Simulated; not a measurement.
# CsSnI3: response properties

Program: an electronic-structure code. Level of theory: DFT PBE, scalar-relativistic, plane waves, PAW. These are calculated values, not measurements.

**1. The structure to begin with**

The structure is cubic, space group Pm-3m (No. 221). The conventional cell has a = 6.206 Å, b = 6.206 Å, c = 6.206 Å, α = 90.00°, β = 90.00°, γ = 90.00°. Around Cs (site symmetry m-3m) lie 12 I at 4.39 Å. Around Sn (site symmetry m-3m) lie 6 I at 3.10 Å. Around I (site symmetry 4/mmm) lie 2 Sn at 3.10 Å and 4 Cs at 4.39 Å.

As a file:

```
CELL_PARAMETERS angstrom
6.20570 0.00000 0.00000
0.00000 6.20570 0.00000
0.00000 0.00000 6.20570
ATOMIC_POSITIONS crystal
Cs 0.00000 0.00000 0.00000
Sn 0.50000 0.50000 0.50000
I 0.00000 0.50000 0.50000
I 0.50000 0.00000 0.50000
I 0.50000 0.50000 0.00000
```

The structure comes from the Crystallography Open Database.

(A quick probe on a coarse mesh, which set the mesh and smearing, is not shown.)

**3. Relaxing cell and atoms**

File input.yaml:

```yaml
crystal:
  lattice:
    - [6.2057, 0.0, 0.0]
    - [0.0, 6.2057, 0.0]
    - [0.0, 0.0, 6.2057]
  atoms:
    - { symbol: Cs, position: [0.0, 0.0, 0.0] }
    - { symbol: Sn, position: [0.5, 0.5, 0.5] }
    - { symbol: I, position: [0.0, 0.5, 0.5] }
    - { symbol: I, position: [0.5, 0.0, 0.5] }
    - { symbol: I, position: [0.5, 0.5, 0.0] }
basis:
  ecutwfc: 420
kpoints:
  mp_grid: { grid: [4, 4, 4] }
hamiltonian:
  xc: pbe
scf:
  occupations: { method: gaussian, width: 0.02 }
output:
  forces: true
  stress: true
  eigenvalues: true
  write_density: true
  write_potential: true
  elf: true
  volumetric_format: npy
relax:
  adjacent_minimum: "off"
  f_tol: 0.005
  max_steps: 80
  cell: { stress_tol: 0.05 }
```

The run is started by

```console
$ dft run input.yaml --threads 1 --pin off --max-ram 2560MiB --backend cpu --events-out ev --progress --plain --runs-dir out
```

Q: Estimate wall time and peak memory on 1 thread of AMD EPYC 9R05 (Zen 5), shared host.

About 8.5 s, with a peak of 0.56 GiB.
